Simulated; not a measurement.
# TaBeSe: one candidate structure, part 2 of 2

Aim: relax TaBeSe from this start, TbTiSi type (P4/nmm, No. 129), and see where it ends.

DFT PBE, scalar-relativistic, plane waves, PAW.

**4. The relaxation (candidate A)**

input.yaml

```yaml
crystal:
  lattice:
    - [4.1188590215, 0.0, 0.0]
    - [0.0, 4.1188590215, 0.0]
    - [0.0, 0.0, 5.7117693715]
  atoms:
    - { symbol: Ta, position: [0.0, 0.0, 0.0] }
    - { symbol: Ta, position: [0.5, 0.5, 0.0] }
    - { symbol: Be, position: [0.5, 0.0, 0.7097826699] }
    - { symbol: Be, position: [0.0, 0.5, 0.2902173301] }
    - { symbol: Se, position: [0.5, 0.0, 0.3182952208] }
    - { symbol: Se, position: [0.0, 0.5, 0.6817047792] }
basis:
  ecutwfc: 420
kpoints:
  mp_grid: { grid: [10, 10, 8] }
hamiltonian:
  xc: pbe
scf:
  occupations: { method: gaussian, width: 0.1 }
output:
  forces: true
  stress: true
  eigenvalues: true
relax:
  adjacent_minimum: "off"
  f_tol: 0.01
  max_steps: 80
  cell: { stress_tol: 0.05 }
```

The run is started by

```
$ dft run input.yaml --threads 1 --pin off --max-ram 2560MiB --backend cpu --events-out ev --progress --plain --runs-dir out
```

Standard output, cut to the lines that bear on the results:

```text
Warning: RAYON_NUM_THREADS=1 ignored (pool sized by the plan → 1); use --threads N
[...]
Pseudopotentials: kind: paw
Pseudopotential: Ta, paw, valence charge 13, recommended cutoff 420 eV (normal), Ta.paw
Pseudopotential: Be, paw, valence charge 2, recommended cutoff 420 eV (normal), Be.paw
Pseudopotential: Se, paw, valence charge 16, recommended cutoff 420 eV (normal), Se.paw
Functional definition: PBE
[...]
Crystal: 6 atoms, lattice volume = 96.900 Å³
Basis set: ecut = 420 eV, 1907 PW (Γ), exchange–correlation on 60×60×80 points (8 copies of the dense FFT grid, shifted against one another)
Bands: 38, of which v1, the nominal top of the filled ones, is band 31 counted from 1 (30 counted from 0)
Symmetry: 16 space group operations
Space group: P4/nmm (ITA 129), of the structure as read, at distance tolerance 4.6e-5 Å
k-points: 105 of 800
[...]
--- Stress (GPa, compression-positive) ---
        0.023347      -0.000000       0.000000
       -0.000000       0.023347       0.000000
        0.000000       0.000000      -0.021788
  P = ⅓ Tr σ = 0.0083 GPa (0.083 kbar)
--- Band table (eV; the first three rows and the last of 105) ---
[...]
--- Relaxed structure (3 steps of the walk, 2 accepted, 1 SCFs on fresh bases) ---
  F+E_penalty+E_count = -30987.65354538 eV   max|allowed force component| = 3.773e-3 eV/Å   (the final SCF, on the basis selected at the relaxed cell)
  cell:  # Å, volume = 96.9351 Å³
    - [4.114894875958124, 0.0, 0.0]
    - [0.0, 4.114894875958124, 0.0]
    - [0.0, 0.0, 5.724841441599977]
  atoms:
    - { symbol: Ta, position: [-3.896568471863384e-36, 1.948284235931692e-36, 0.0] }
    - { symbol: Ta, position: [0.5, 0.5, 0.0] }
    - { symbol: Be, position: [0.5, 1.2176776474573074e-37, 0.708585990581343] }
    - { symbol: Be, position: [4.87071058982923e-36, 0.5, 0.29141400941865725] }
    - { symbol: Se, position: [0.5, 1.2176776474573074e-37, 0.3183254260091463] }
    - { symbol: Se, position: [-9.74142117965846e-37, 0.5, 0.6816745739908538] }
```

It took 78 s on 1 thread of Arm Neoverse V2, shared host; peak memory 0.57 GiB.

Relaxation path:

| step | E - E(step 1) (eV/cell) | largest force component (eV/Å) | pressure (GPa) | volume (Å³) |
| --- | --- | --- | --- | --- |
| 1 | 0.0000 | 0.0528 | 0.14 | 96.90 |
| 2 | 0.0001 | 0.0445 | -0.24 | 97.09 |
| 3 | -0.0006 | 0.0038 | 0.01 | 96.94 |
| 4 | -0.0006 | 0.0038 | 0.01 | 96.94 |

Step 1 is the start. Step 4 repeats the geometry before it on a plane-wave basis chosen anew for that cell, so its energy need not be comparable with the rows above. Step 2 was tried and not accepted.

|  | before | after | change |
| --- | --- | --- | --- |
| a (Å) | 4.119 | 4.115 | -0.1 % |
| b (Å) | 4.119 | 4.115 | -0.1 % |
| c (Å) | 5.712 | 5.725 | +0.2 % |
| volume (Å³/atom) | 16.15 | 16.16 | 0.0 % |
| shortest distance (Å) | 2.236 | 2.234 | -0.1 % |
| space group (0.01 Å) | P4/nmm | P4/nmm | same |

The run keeps the 16 symmetry operations of the start, so it could not have lowered the symmetry.

**5. Changed: chi_scale 0.3**

input.yaml

```yaml
crystal:
  lattice:
    - [4.114894876, 0.0, 0.0]
    - [0.0, 4.114894876, 0.0]
    - [0.0, 0.0, 5.7248414416]
  atoms:
    - { symbol: Ta, position: [0.0, 0.0, 0.0] }
    - { symbol: Ta, position: [0.5, 0.5, 0.0] }
    - { symbol: Be, position: [0.5, 0.0, 0.7085859906] }
    - { symbol: Be, position: [0.0, 0.5, 0.2914140094] }
    - { symbol: Se, position: [0.5, 0.0, 0.318325426] }
    - { symbol: Se, position: [0.0, 0.5, 0.681674574] }
basis:
  ecutwfc: 420
kpoints:
  mp_grid: { grid: [10, 10, 8] }
hamiltonian:
  xc: pbe
scf:
  occupations: { method: gaussian, width: 0.1 }
  initial_density: { chi_scale: 0.3 }
output:
  forces: true
  eigenvalues: true
  stress: true
```

The run is started by

```
$ dft run input.yaml --threads 1 --pin off --max-ram 2560MiB --backend cpu --events-out ev --progress --plain --runs-dir out
```

Standard output, cut to the lines that bear on the results:

```text
Warning: RAYON_NUM_THREADS=1 ignored (pool sized by the plan → 1); use --threads N
[...]
Pseudopotentials: kind: paw
Pseudopotential: Ta, paw, valence charge 13, recommended cutoff 420 eV (normal), Ta.paw
Pseudopotential: Be, paw, valence charge 2, recommended cutoff 420 eV (normal), Be.paw
Pseudopotential: Se, paw, valence charge 16, recommended cutoff 420 eV (normal), Se.paw
Functional definition: PBE
[...]
Crystal: 6 atoms, lattice volume = 96.935 Å³
Basis set: ecut = 420 eV, 1907 PW (Γ), exchange–correlation on 60×60×80 points (8 copies of the dense FFT grid, shifted against one another)
Bands: 38, of which v1, the nominal top of the filled ones, is band 31 counted from 1 (30 counted from 0)
Symmetry: 16 space group operations
Space group: P4/nmm (ITA 129), of the structure as read, at distance tolerance 4.6e-5 Å
k-points: 105 of 800
[...]
SCF iter  11: F=-30987.653545 eV  HF=-30987.653545 eV  |F-HF|=1.38e-9  |Δ(HF+E_count)|=   5.96e-8  Δρ=2.71e-6  dr2=6.53e-9  ethr=1.61e-10  ⟨swp⟩=11.8  Hψ=20209  notcnv=0
[...]
SCF converged after 11 iterations
Free energy (F): -30987.653545 eV
[...]
E sigma→0 (E₀):  -30987.641801 eV
Entropy (-TS):   -0.023490 eV (-3.915 meV/atom)
Fermi energy:    13.859246 eV
[...]
--- Forces (eV/Å), atoms counted from 1 ---
  atom   1  Ta     0.00000000     0.00000000    -0.00000000
  atom   2  Ta     0.00000000     0.00000000     0.00000000
  atom   3  Be     0.00000000     0.00000000    -0.00378150
  atom   4  Be     0.00000000     0.00000000     0.00378150
  atom   5  Se     0.00000000     0.00000000     0.00047998
  atom   6  Se     0.00000000     0.00000000    -0.00047998
[...]
--- Stress (GPa, compression-positive) ---
        0.023433       0.000000       0.000000
        0.000000       0.023433       0.000000
        0.000000       0.000000      -0.021845
  P = ⅓ Tr σ = 0.0083 GPa (0.083 kbar)
--- Band table (eV; the first three rows and the last of 105) ---
[...]
```

Wall time 29 s (1 thread of Arm Neoverse V2, shared host); peak memory 0.53 GiB.

```csv
run,ending,energy change,pressure (GPa),gap (eV),force (eV/Å),cycles,time
step 4,converged,0,0.0,0.00,0.00,-,78 s
variant,converged,0.0 meV/atom,0.0,0.00,0.00,11,29 s
```

The changed start doesn't alter the result here (within 0.5 meV/atom).

**6. Results**

The summary covers parts 1 to 2.

Formation energies count from the elements, computed with the same settings in runs not shown here.

Rows marked E are candidates relaxed earlier by the same steps.

```
candidate                          start  space group at the end  atoms  volume (Å³/atom)  energy above the lowest (meV/atom)  gap on the mesh (eV)  formation energy (eV/atom)
        A  TbTiSi type (P4/nmm, No. 129)                  P4/nmm      6             16.16                                 0.0                  0.00                      +0.091
       E1  ZrSiTe type (P4/nmm, No. 129)                  P4/nmm      6             16.16                                 0.0                  0.00                      +0.091
       E2  LiBeAs type (P4/nmm, No. 129)                  P4/nmm      6             17.65                                34.9                  0.00                      +0.126
```

**Reading.** A and E1 end within 0.1 meV/atom of each other in the same space group, most likely the same structure. Other structures, not tried here, may lie lower. The lowest formation energy here, +0.09 eV/atom, is positive, so the elements lie lower than the structures tried; another structure of the compound can lie lower. Spin-orbit coupling is left out for Ta.
